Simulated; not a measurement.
# BeTeS: a trial structure relaxed, part 3 of 3

Aim: relax a trial structure of BeTeS and see where it ends.

DFT PBE, scalar-relativistic, plane waves, PAW.

**4. Full relaxation**

The end of the coarse run is made exact in the group found at a tolerance of 0.06 Å and reduced to its primitive cell.

The input, input.yaml:

```yaml
crystal:
  lattice:
    - [3.9421935981, 0.0, 0.0]
    - [0.0, 3.9421935981, 0.0]
    - [0.0, 0.0, 10.9943938043]
  atoms:
    - { symbol: Be, position: [0.0, 0.5, 0.4355031363] }
    - { symbol: Be, position: [0.5, 0.0, 0.5644968637] }
    - { symbol: Te, position: [0.0, 0.0, 0.0] }
    - { symbol: Te, position: [0.5, 0.5, 0.0] }
    - { symbol: S, position: [0.0, 0.5, 0.6125580623] }
    - { symbol: S, position: [0.5, 0.0, 0.3874419377] }
basis:
  ecutwfc: 420
kpoints:
  mp_grid: { grid: [10, 10, 4] }
hamiltonian:
  xc: pbe
scf:
  occupations: { method: gaussian, width: 0.1 }
output:
  forces: true
  stress: true
  eigenvalues: true
  write_density: true
  write_potential: true
  elf: true
  volumetric_format: npy
relax:
  adjacent_minimum: "off"
  f_tol: 0.01
  max_steps: 80
  cell: { stress_tol: 0.05 }
```

Command:

```console
$ dft run input.yaml --threads 1 --pin off --max-ram 2560MiB --backend cpu --events-out ev --progress --plain --runs-dir out
```

The program printed:

```text
Warning: RAYON_NUM_THREADS=1 ignored (pool sized by the plan → 1); use --threads N
[... 10 set-up lines as earlier in the session ...]
Crystal: 6 atoms, lattice volume = 170.863 Å³
Basis set: ecut = 420 eV, 3381 PW (Γ), exchange–correlation on 54×54×150 points (8 copies of the dense FFT grid, shifted against one another)
Bands: 30, of which v1, the nominal top of the filled ones, is band 24 counted from 1 (23 counted from 0)
[... 1 set-up line as earlier in the session ...]
Space group: P4/nmm (ITA 129), of the structure as read, at distance tolerance 5.5e-5 Å
k-points: 63 of 400
[... 10 set-up lines as earlier in the session ...]
SCF iter   1: F=—  HF=-15948.443031 eV  |F-HF|=—  |Δ(HF+E_count)|=         —  Δρ=3.16e-3  dr2=1.33e-1  ethr=1.77e-3  ⟨swp⟩=7.1  Hψ=9368  notcnv=0
preconditioner: auto → LDOS  [insulator: Δε(μ)=0.255 eV  Ē_g=8.440 eV  σ=0.100 eV  W_gap=0.63  n_scr=26 (ndim 8)  ℏωp=15.0 eV  f_vac=0.146  D(μ)=0.87/eV (n_scr^D=2)  ε∞_Penn≈4.2  β→1.0]
SCF iter   2: F=—  HF=-15948.559723 eV  |F-HF|=—  |Δ(HF+E_count)|=   1.17e-1  Δρ=8.09e-3  dr2=1.06e0  ethr=2.76e-4  ⟨swp⟩=3.8  Hψ=4297  notcnv=0  defer=97  recentre
SCF iter   3: F=—  HF=-15948.407437 eV  |F-HF|=—  |Δ(HF+E_count)|=   1.52e-1  Δρ=1.07e-3  dr2=2.30e-2  ethr=2.76e-4  ⟨swp⟩=2.9  Hψ=3380  notcnv=0  defer=41
SCF iter   4: F=—  HF=-15948.399934 eV  |F-HF|=—  |Δ(HF+E_count)|=   7.50e-3  Δρ=7.16e-4  dr2=7.92e-3  ethr=4.78e-5  ⟨swp⟩=1.5  Hψ=2434  notcnv=0  defer=55
SCF iter   5: F=—  HF=-15948.397420 eV  |F-HF|=—  |Δ(HF+E_count)|=   2.51e-3  Δρ=4.27e-4  dr2=2.04e-3  ethr=1.65e-5  ⟨swp⟩=2.0  Hψ=2317  notcnv=0  defer=55
SCF iter   6: F=—  HF=-15948.396525 eV  |F-HF|=—  |Δ(HF+E_count)|=   8.95e-4  Δρ=1.43e-4  dr2=3.33e-4  ethr=4.25e-6  ⟨swp⟩=2.0  Hψ=2319  notcnv=0  defer=55
SCF iter   7: F=—  HF=-15948.396365 eV  |F-HF|=—  |Δ(HF+E_count)|=   1.60e-4  Δρ=2.95e-5  dr2=7.39e-6  ethr=6.94e-7  ⟨swp⟩=2.0  Hψ=2313  notcnv=0  defer=55
SCF iter   8: F=—  HF=-15948.396256 eV  |F-HF|=—  |Δ(HF+E_count)|=   1.09e-4  Δρ=5.84e-6  dr2=9.90e-8  ethr=2.08e-10  ⟨swp⟩=14.3  Hψ=16891  notcnv=0
SCF iter   9: F=-15948.396256 eV  HF=-15948.396256 eV  |F-HF|=1.98e-9  |Δ(HF+E_count)|=   1.46e-8  Δρ=1.14e-6  dr2=4.48e-9  ethr=2.06e-10  ⟨swp⟩=6.8  Hψ=11905  notcnv=0
SCF 1 converged in 9 iterations: F = -15948.396256 eV  dr2 = 4.48e-9
relax step   1: F+E_penalty+E_count = -15948.39625581 eV  Δ(F+E_penalty+E_count) = +0.000e0 eV  max|allowed force component| = 2.021e-2 eV/Å  Δτ_max = 0.0000 Å  P = +0.124 GPa  Ω = 170.863 Å³  (9 SCF iters, dr2 threshold 1.00e-7 eV, accepted)
Crystal: 6 atoms, lattice volume = 172.280 Å³
Basis set: ecut = 420 eV, 3405 PW (Γ), exchange–correlation on 54×54×150 points (8 copies of the dense FFT grid, shifted against one another)
[... 2 set-up lines as earlier in the session ...]
iter 1 solved again at ethr=1.03e-5 eV; its pass at ethr=3.10e-3 eV (dr2=4.93e-3 eV) is discarded
SCF iter   1: F=—  HF=-15948.392387 eV  |F-HF|=—  |Δ(HF+E_count)|=         —  Δρ=1.81e-3  dr2=4.86e-3  ethr=1.03e-5  ⟨swp⟩=2.7  Hψ=10227  notcnv=0
preconditioner: auto → LDOS  [insulator: Δε(μ)=0.164 eV  Ē_g=8.349 eV  σ=0.100 eV  W_gap=0.60  n_scr=26 (ndim 8)  ℏωp=15.0 eV  f_vac=0.143  D(μ)=0.87/eV (n_scr^D=2)  ε∞_Penn≈4.2  β→1.0]
SCF iter   2: F=—  HF=-15948.392448 eV  |F-HF|=—  |Δ(HF+E_count)|=   6.06e-5  Δρ=1.12e-3  dr2=3.85e-3  ethr=1.01e-5  ⟨swp⟩=2.0  Hψ=2671  notcnv=0
SCF iter   3: F=—  HF=-15948.391406 eV  |F-HF|=—  |Δ(HF+E_count)|=   1.04e-3  Δρ=3.89e-4  dr2=4.76e-4  ethr=8.02e-6  ⟨swp⟩=2.0  Hψ=2657  notcnv=0
SCF iter   4: F=—  HF=-15948.391272 eV  |F-HF|=—  |Δ(HF+E_count)|=   1.33e-4  Δρ=6.28e-5  dr2=1.36e-5  ethr=9.91e-7  ⟨swp⟩=2.0  Hψ=2611  notcnv=0
SCF iter   5: F=—  HF=-15948.391121 eV  |F-HF|=—  |Δ(HF+E_count)|=   1.52e-4  Δρ=2.35e-5  dr2=2.50e-6  ethr=2.84e-8  ⟨swp⟩=2.0  Hψ=2689  notcnv=0
SCF iter   6: F=—  HF=-15948.391121 eV  |F-HF|=—  |Δ(HF+E_count)|=   3.74e-7  Δρ=5.39e-6  dr2=1.04e-7  ethr=5.22e-9  ⟨swp⟩=2.0  Hψ=2383  notcnv=0
SCF iter   7: F=-15948.391121 eV  HF=-15948.391121 eV  |F-HF|=2.89e-10  |Δ(HF+E_count)|=   1.10e-8  Δρ=9.65e-7  dr2=2.25e-9  ethr=1.61e-10  ⟨swp⟩=10.3  Hψ=12215  notcnv=0
SCF 2 converged in 7 iterations: F = -15948.391121 eV  dr2 = 2.25e-9
relax step   2: F+E_penalty+E_count = -15948.39112060 eV  Δ(F+E_penalty+E_count) = +5.135e-3 eV  max|allowed force component| = 1.251e-1 eV/Å  Δτ_max = 0.0320 Å  P = -0.147 GPa  Ω = 172.280 Å³  energy of the carried Pulay correction = -1.307e-4 eV  (7 SCF iters, dr2 threshold 7.74e-8 eV, rejected (line search))
Crystal: 6 atoms, lattice volume = 171.538 Å³
iter 1 solved again at ethr=7.69e-6 eV; its pass at ethr=3.10e-3 eV (dr2=3.69e-3 eV) is discarded
SCF iter   1: F=—  HF=-15948.397380 eV  |F-HF|=—  |Δ(HF+E_count)|=         —  Δρ=1.52e-3  dr2=3.52e-3  ethr=7.69e-6  ⟨swp⟩=2.5  Hψ=9756  notcnv=0
preconditioner: auto → LDOS  [insulator: Δε(μ)=0.209 eV  Ē_g=8.398 eV  σ=0.100 eV  W_gap=0.62  n_scr=26 (ndim 8)  ℏωp=15.0 eV  f_vac=0.140  D(μ)=0.87/eV (n_scr^D=2)  ε∞_Penn≈4.2  β→1.0]
SCF iter   2: F=—  HF=-15948.397651 eV  |F-HF|=—  |Δ(HF+E_count)|=   2.71e-4  Δρ=9.65e-4  dr2=3.06e-3  ethr=7.33e-6  ⟨swp⟩=2.0  Hψ=2664  notcnv=0
SCF iter   3: F=—  HF=-15948.396848 eV  |F-HF|=—  |Δ(HF+E_count)|=   8.02e-4  Δρ=3.46e-4  dr2=4.09e-4  ethr=6.37e-6  ⟨swp⟩=2.0  Hψ=2648  notcnv=0
SCF iter   4: F=—  HF=-15948.396742 eV  |F-HF|=—  |Δ(HF+E_count)|=   1.06e-4  Δρ=6.56e-5  dr2=1.53e-5  ethr=8.53e-7  ⟨swp⟩=2.0  Hψ=2384  notcnv=0
SCF iter   5: F=—  HF=-15948.396605 eV  |F-HF|=—  |Δ(HF+E_count)|=   1.37e-4  Δρ=1.76e-5  dr2=8.72e-7  ethr=3.19e-8  ⟨swp⟩=2.0  Hψ=2673  notcnv=0
SCF iter   6: F=—  HF=-15948.396606 eV  |F-HF|=—  |Δ(HF+E_count)|=   1.21e-6  Δρ=4.71e-6  dr2=5.16e-8  ethr=1.82e-9  ⟨swp⟩=2.0  Hψ=2422  notcnv=0
SCF iter   7: F=—  HF=-15948.396606 eV  |F-HF|=—  |Δ(HF+E_count)|=   3.98e-8  Δρ=7.81e-7  dr2=1.40e-9  ethr=1.08e-10  ⟨swp⟩=2.0  Hψ=2418  notcnv=0
SCF iter   8: F=-15948.396606 eV  HF=-15948.396606 eV  |F-HF|=2.91e-11  |Δ(HF+E_count)|=   1.37e-9  Δρ=1.28e-7  dr2=2.19e-11  ethr=1.00e-12  ⟨swp⟩=5.6  Hψ=10547  notcnv=0
the search or the solves at the SCF's close seem to have found levels that the self-consistency loop had missed (the run counts 1). By its estimate they hold under 1e-12 electrons; where the run keeps them, the occupations were computed again with them
SCF 3 converged in 8 iterations: F = -15948.396606 eV  dr2 = 2.19e-11
relax step   3: F+E_penalty+E_count = -15948.39660608 eV  Δ(F+E_penalty+E_count) = -3.503e-4 eV  max|allowed force component| = 6.635e-3 eV/Å  Δτ_max = 0.0062 Å  P = +0.018 GPa  Ω = 171.538 Å³  energy of the carried Pulay correction = -6.249e-5 eV  (8 SCF iters, accepted)
[... 12 lines left out ...]
relax step   4: F+E_penalty+E_count = -15948.39666782 eV  Δ(F+E_penalty+E_count) = -6.173e-5 eV  max|allowed force component| = 6.480e-3 eV/Å  Δτ_max = 0.0027 Å  P = -0.002 GPa  Ω = 171.956 Å³  energy of the carried Pulay correction = -1.009e-4 eV  (7 SCF iters, accepted)
[... 12 lines left out ...]
relax step   5: F+E_penalty+E_count = -15948.39680322 eV  Δ(F+E_penalty+E_count) = -1.354e-4 eV  max|allowed force component| = 1.052e-2 eV/Å  Δτ_max = 0.0118 Å  P = -0.030 GPa  Ω = 173.776 Å³  energy of the carried Pulay correction = -2.676e-4 eV  (8 SCF iters, accepted)
[... 10 lines left out ...]
relax step   6: F+E_penalty+E_count = -15948.39685890 eV  Δ(F+E_penalty+E_count) = -5.568e-5 eV  max|allowed force component| = 1.388e-2 eV/Å  Δτ_max = 0.0032 Å  P = -0.015 GPa  Ω = 174.274 Å³  energy of the carried Pulay correction = -3.129e-4 eV  (6 SCF iters, dr2 threshold 1.20e-8 eV, accepted)
[... 10 lines left out ...]
relax step   7: F+E_penalty+E_count = -15948.39683050 eV  Δ(F+E_penalty+E_count) = +2.839e-5 eV  max|allowed force component| = 1.319e-3 eV/Å  Δτ_max = 0.0067 Å  P = +0.003 GPa  Ω = 175.207 Å³  energy of the carried Pulay correction = -3.975e-4 eV  (6 SCF iters, dr2 threshold 1.20e-8 eV, accepted)
Basis set: ecut = 420 eV, 3413 PW (Γ), exchange–correlation on 54×54×160 points (8 copies of the dense FFT grid, shifted against one another)
Initial wavefunctions: pseudopotential atomic-orbital guess (no wavefunctions were taken with the density)
iter 1 solved again at ethr=1.36e-6 eV; its pass at ethr=3.10e-3 eV (dr2=6.53e-4 eV) is discarded
SCF iter   1: F=—  HF=-15948.395214 eV  |F-HF|=—  |Δ(HF+E_count)|=         —  Δρ=1.34e-4  dr2=7.82e-7  ethr=1.36e-6  ⟨swp⟩=2.9  Hψ=13556  notcnv=0
eigensolver tolerance schedule: the retry pair's looser diagonalisation over-reported the residual by 834.53 of it (diagonalisation noise at 0.58 of the residual, at the tolerance the schedule requests for it); recorded, not acted on — ethr = c·dr2/N_el stays at c = 1.0e-1
preconditioner: auto → LDOS  [insulator: Δε(μ)=0.157 eV  Ē_g=8.379 eV  σ=0.100 eV  W_gap=0.59  n_scr=26 (ndim 8)  ℏωp=14.8 eV  f_vac=0.161  D(μ)=0.87/eV (n_scr^D=2)  ε∞_Penn≈4.1  β→1.0]
SCF iter   2: F=—  HF=-15948.397197 eV  |F-HF|=—  |Δ(HF+E_count)|=   1.98e-3  Δρ=8.83e-6  dr2=3.37e-7  ethr=1.63e-9  ⟨swp⟩=3.0  Hψ=3950  notcnv=0
SCF iter   3: F=—  HF=-15948.397196 eV  |F-HF|=—  |Δ(HF+E_count)|=   1.03e-6  Δρ=6.48e-6  dr2=1.89e-7  ethr=7.02e-10  ⟨swp⟩=3.0  Hψ=3896  notcnv=0
SCF iter   4: F=—  HF=-15948.397197 eV  |F-HF|=—  |Δ(HF+E_count)|=   9.57e-7  Δρ=2.09e-6  dr2=1.49e-8  ethr=3.93e-10  ⟨swp⟩=2.0  Hψ=2380  notcnv=0
SCF iter   5: F=—  HF=-15948.397197 eV  |F-HF|=—  |Δ(HF+E_count)|=   4.25e-8  Δρ=5.26e-7  dr2=1.24e-9  ethr=3.10e-11  ⟨swp⟩=2.0  Hψ=2652  notcnv=0
SCF iter   6: F=-15948.397197 eV  HF=-15948.397197 eV  |F-HF|=2.69e-10  |Δ(HF+E_count)|=   6.41e-9  Δρ=1.21e-7  dr2=3.42e-11  ethr=1.00e-12  ⟨swp⟩=6.6  Hψ=10948  notcnv=0
SCF 8 converged in 6 iterations: F = -15948.397197 eV  dr2 = 3.42e-11
relax step   8: F+E_penalty+E_count = -15948.39719731 eV  Δ(F+E_penalty+E_count) = -3.668e-4 eV  max|allowed force component| = 1.249e-3 eV/Å  Δτ_max = 0.0000 Å  P = +0.003 GPa  Ω = 175.207 Å³  stress off target by 3.83e-3 GPa  SCF on the basis re-selected at this cell (its energy is not comparable with the rows above)  (6 SCF iters)
basis re-selected at this cell: Δ(F+E_penalty+E_count) = -3.668e-4 eV, ΔP = +0.000 GPa vs the last step (what re-selecting the basis moved, of the pressure what is left beyond the Pulay correction that the steps carried, after the strain that the cell walked since its last selection, with what the two solves' SCF thresholds leave and, on support functions, any second-order correction that the steps lacked; it is no measure of the basis error at this ecutwfc). The dense FFT grid was sized anew with the basis: this SCF ran on 27×27×80 points, the steps before it on 27×27×75, so part of this shift can come from that change (see relax.cell in the input reference). This SCF's stress stands 3.83e-3 GPa from its target on what of the cell is left free (relax.cell.stress_tol is 5.00e-2 GPa) and its largest allowed force component is 1.25e-3 eV/Å (relax.f_tol is 1.00e-2 eV/Å): within both
SCF converged after 6 iterations
Free energy (F): -15948.397197 eV
Harris-Foulkes:  -15948.397197 eV  (|F-HF|=2.69e-10)
Internal energy: -15948.392835 eV  (E = F + TS)
E sigma→0 (E₀):  -15948.395016 eV
Entropy (-TS):   -0.004362 eV (-0.727 meV/atom)
Fermi energy:    4.361935 eV
--- Per-component energies (eV) ---
  E_band       = -693.647970
  E_kinetic    = 604.501311
  E_local      = -6190.685982  (includes V_loc(G=0)·N_el)
  E_nonlocal   = -554.906086
  E_hartree    = 3318.543411
  E_xc         = -477.450747
  E_vxc        = -418.189986  (∫ρ·V_xc dr)
  E_paw        = -10643.454553  (= ΣΔE_a)
  E_vpaw       = -771.453698  (= ΣTr[D̂ρ^β])
  E_aug_tail   = -0.000381  (compensation charges beyond the density's cutoff)
  E_ewald      = -2004.939807
  E_smearing   = -0.004362  (= −TS)
  E_closure    = 0.000000  (closes the sum)
  Σ components = -15948.397197   (vs F -15948.397197, Δ=0.00e0)
--- Forces (eV/Å), atoms counted from 1 ---
  atom   1  Be     0.00000000     0.00000000    -0.00005360
  atom   2  Be     0.00000000     0.00000000     0.00005360
  atom   3  Te     0.00000000     0.00000000    -0.00000000
  atom   4  Te     0.00000000     0.00000000    -0.00000000
  atom   5  S      0.00000000     0.00000000     0.00124887
  atom   6  S      0.00000000     0.00000000    -0.00124887
  max |Σ_I F_I| component: 1.63e-19 eV/Å
--- Stress (GPa, compression-positive) ---
        0.003161       0.000000       0.000000
        0.000000       0.003161       0.000000
        0.000000       0.000000       0.003828
  P = ⅓ Tr σ = 0.0034 GPa (0.034 kbar)
--- Band table (eV; the first three rows and the last of 63) ---
  k-point 0: bands = ["-33.1548", "-33.0321", "-32.8768", "-32.7887", "-32.7887", "-32.7808", "-32.7697", "-32.7196", "-32.7196", "-32.6356", "-10.2193", "-8.9067", "-7.8678", "-2.7453", "-0.2021", "-0.2021", "-0.0312", "-0.0241", "1.1771", "1.3304", "1.3304", "3.1111", "3.1111", "4.4962", "5.2889", "5.9371", "6.8954", "8.2858", "8.7173", "8.7173"]
  k-point 1: bands = ["-33.1548", "-33.0321", "-32.8768", "-32.7887", "-32.7887", "-32.7808", "-32.7697", "-32.7196", "-32.7196", "-32.6356", "-10.2193", "-8.9070", "-7.8674", "-2.7453", "-0.2021", "-0.2021", "-0.1999", "0.1885", "1.1247", "1.3302", "1.3302", "3.1115", "3.1115", "4.5334", "5.2904", "5.9367", "6.8909", "7.9627", "8.7172", "8.7172"]
  k-point 2: bands = ["-33.1548", "-33.0321", "-32.8768", "-32.7887", "-32.7887", "-32.7808", "-32.7697", "-32.7196", "-32.7196", "-32.6356", "-10.2192", "-8.9073", "-7.8670", "-2.7453", "-0.2637", "-0.2021", "-0.2021", "0.3045", "1.0641", "1.3300", "1.3300", "3.1118", "3.1118", "4.5719", "5.2918", "5.9363", "6.8865", "7.7400", "8.7171", "8.7171"]
  k-point 62: bands = ["-33.0083", "-33.0083", "-32.9464", "-32.9464", "-32.7970", "-32.7970", "-32.7134", "-32.7134", "-32.6641", "-32.6641", "-7.9090", "-7.9090", "-6.7182", "-6.7182", "-2.7750", "-2.7750", "-0.4518", "-0.4518", "0.8290", "0.8290", "1.8617", "1.8617", "3.0284", "3.0284", "4.7426", "4.7426", "8.4444", "8.4444", "8.9487", "8.9487"]
--- Relaxed structure (7 steps of the walk, 6 accepted, 1 SCFs on fresh bases) ---
  F+E_penalty+E_count = -15948.39719731 eV   max|allowed force component| = 1.249e-3 eV/Å   (the final SCF, on the basis selected at the relaxed cell)
  cell:  # Å, volume = 175.2073 Å³
    - [3.946880745752507, 6.841206659832912e-35, 0.0]
    - [6.841206659832912e-35, 3.946880745752507, 0.0]
    - [0.0, 0.0, 11.24719660110112]
  atoms:
    - { symbol: Be, position: [7.879977632935704e-36, 0.5, 0.43675514071125765] }
    - { symbol: Be, position: [0.5, 6.515294321883646e-37, 0.5632448592887421] }
    - { symbol: Te, position: [-1.444795091729987e-35, 2.4644808956690304e-36, 6.5742728629656306e-21] }
    - { symbol: Te, position: [0.5, 0.5, 6.5742728629656306e-21] }
    - { symbol: S, position: [6.544118659844685e-36, 0.5, 0.6097646474237244] }
    - { symbol: S, position: [0.5, -2.549462995519668e-37, 0.39023535257627556] }
```

Wall time 3.5 min (1 thread of Arm Neoverse V1, shared host); peak memory 0.56 GiB.

The steps of the relaxation:

```
step  E - E(step 1) (eV/cell)  largest force component (eV/Å)  pressure (GPa)  volume (Å³)
   1                   0.0000                          0.0202            0.12       170.86
   2                   0.0051                          0.1251           -0.15       172.28
   3                  -0.0004                          0.0066            0.02       171.54
   4                  -0.0004                          0.0065            0.00       171.96
   5                  -0.0005                          0.0105           -0.03       173.78
   6                  -0.0006                          0.0139           -0.02       174.27
   7                  -0.0006                          0.0013            0.00       175.21
   8                  -0.0009                          0.0012            0.00       175.21
```

Step 1 is the start. Step 8 repeats the geometry before it on a plane-wave basis chosen anew for that cell, so its energy need not be comparable with the rows above. Step 2 was tried and not accepted.

|  | before | after | change |
| --- | --- | --- | --- |
| a (Å) | 3.942 | 3.947 | +0.1 % |
| b (Å) | 3.942 | 3.947 | +0.1 % |
| c (Å) | 10.994 | 11.247 | +2.3 % |
| volume (Å³/atom) | 28.48 | 29.20 | +2.5 % |
| shortest distance (Å) | 1.947 | 1.946 | 0.0 % |
| space group (0.01 Å) | P4/nmm | P4/nmm | same |

The run keeps the 16 symmetry operations of the start, so it could not have lowered the symmetry.

Density in a lattice plane of the grid's cell (edges 3.95 and 11.25 Å, at 0.000 of the third edge), which holds Be and Te and S.

Ten even steps from ' ' (0.00 e/Å³) to '@' (17.55 e/Å³):
```
::..          ..
                
                
                
                
                
                
                
                
                
                
                
                
                
                
                
                
                
::..          ..
@@--          --
```
Columns run along the first of these edges and rows up along the second, over one cell in 8 and 20 even steps from the bottom left corner. Atoms in the plane (fractional): Be at (0.50, 0.56), Te at (1.00, 0.00), S at (0.50, 0.39).

ELF in the same plane.

Ten even steps from '0' (0.00) to '9' (0.89):
```
24520254
88610168
87300037
10000000
00000000
00000000
00122210
01210121
00210120
00499940
02799972
04960694
04996994
02799972
00145410
10000000
87200027
88610168
24520254
41530351
```
Columns run along the first of these edges and rows up along the second, over one cell in 8 and 20 even steps from the bottom left corner. Atoms in the plane (fractional): Be at (0.50, 0.56), Te at (1.00, 0.00), S at (0.50, 0.39).

Both are smooth fields of the valence electrons: close to the nuclei they are not physical.

Outside the cores ELF peaks at 0.92 on the S–Be line, 0.9 Å from S; 0.90 beside S, off the lines to its neighbours, 0.8 Å from S; 0.84 beside Te, off the lines to its neighbours, 1.4 Å from Te.

**5. A run with other settings**

The input, input.yaml:

```yaml
crystal:
  lattice:
    - [3.9468807458, 0.0, 0.0]
    - [0.0, 3.9468807458, 0.0]
    - [0.0, 0.0, 11.2471966011]
  atoms:
    - { symbol: Be, position: [0.0, 0.5, 0.4367551407] }
    - { symbol: Be, position: [0.5, 0.0, 0.5632448593] }
    - { symbol: Te, position: [0.0, 0.0, 0.0] }
    - { symbol: Te, position: [0.5, 0.5, 0.0] }
    - { symbol: S, position: [0.0, 0.5, 0.6097646474] }
    - { symbol: S, position: [0.5, 0.0, 0.3902353526] }
basis:
  ecutwfc: 420
kpoints:
  mp_grid: { grid: [10, 10, 4] }
hamiltonian:
  xc: pbe
scf:
  occupations: { method: gaussian, width: 0.1 }
  lower_state_search: "off"
  mixing: { preconditioner: local_kerker }
  convergence: { dr2_threshold: 0.0001 }
output:
  forces: true
  eigenvalues: true
  stress: true
```

Command:

```console
$ dft run input.yaml --threads 1 --pin off --max-ram 2560MiB --backend cpu --events-out ev --progress --plain --runs-dir out
```

The program printed (excerpt; [...] marks lines left out):

```text
Warning: scf.convergence.dr2_threshold = 1e-4 eV is looser than this run's default, which is 1e-7 eV or tighter. The error in the forces grows as the threshold's square root, so leave the key out unless less accurate forces are enough
Warning: output.stress: scf.convergence.dr2_threshold = 1e-4 eV is looser than the 6e-10 eV advised for a printed stress (1e-10 eV for each atom of the cell: 6). What an SCF threshold leaves in a stress goes as its square root, and in the free energy as the threshold itself, and one [...]
Warning: RAYON_NUM_THREADS=1 ignored (pool sized by the plan → 1); use --threads N
[...]
[... 1 set-up line as earlier in the session ...]
[...]
Free energy (F): -15948.397197 eV
[...]
E sigma→0 (E₀):  -15948.395016 eV
Entropy (-TS):   -0.004362 eV (-0.727 meV/atom)
Fermi energy:    4.361950 eV
[...]
--- Forces (eV/Å), atoms counted from 1 ---
  atom   1  Be     0.00000000     0.00000000     0.00008019
  atom   2  Be    -0.00000000     0.00000000    -0.00008019
  atom   3  Te    -0.00000000     0.00000000    -0.00000000
  atom   4  Te     0.00000000     0.00000000    -0.00000000
  atom   5  S      0.00000000     0.00000000     0.00138293
  atom   6  S      0.00000000     0.00000000    -0.00138293
[...]
--- Stress (GPa, compression-positive) ---
        0.003538      -0.000000      -0.000000
       -0.000000       0.003538       0.000000
       -0.000000       0.000000       0.004591
  P = ⅓ Tr σ = 0.0039 GPa (0.039 kbar)
--- Band table (eV; the first three rows and the last of 63) ---
[...]
```

It took 21 s on 1 thread of Arm Neoverse V1, shared host; peak memory 0.52 GiB.

**6. A look at that input**

The program finished normally, with warnings (force scf threshold loose, stress scf threshold loose). Its log warns: «scf.convergence.dr2_threshold = 1e-4 eV is looser than this run's default, which is 1e-7 eV or tighter. The error in the forces grows as the threshold's square root ...»

The threshold asked is loose, but the program put off the close and ended at dr2 = 8.4e-7, so little accuracy was lost here.

To undo it: delete scf.convergence.dr2_threshold (the default then holds).

| run | ending | energy change | pressure (GPa) | gap (eV) | force (eV/Å) | cycles | time |
| --- | --- | --- | --- | --- | --- | --- | --- |
| step 4 | converged | 0 | 0.0 | 0.00 | 0.00 | - | 3.5 min |
| altered | converged | 0.0 meV/atom | 0.0 | 0.00 | 0.00 | 6 | 21 s |

Changing the search for lower states, mixing and convergence setting hardly moves the energy: 0.0 meV/atom.

**7. What came out**

What follows sums up all 3 parts. Changes of volume or cell count from the first structure of part 1.

| quantity | value |
| --- | --- |
| symmetry at the end (tolerance 0.05 Å) | space group P4/nmm (No. 129) |
| conventional cell | a = 3.947 Å, b = 3.947 Å, c = 11.247 Å, α = 90.00°, β = 90.00°, γ = 90.00° |
| volume | 29.20 Å³/atom |
| energy over the elements | +0.20 eV/atom |
| gap on the mesh | none (metal) |

The space group P4/nmm (No. 129) is kept, and the volume per atom grows by 52.0 % from the first guess. With a positive formation energy it can't be a ground state. No finished test with a distortion of lower symmetry is shown, so the end may be a saddle point. The runs treat Te without spin-orbit coupling. Layers here are held mostly by dispersion, which this level lacks, so their spacing and the stiffness across them are unreliable there.
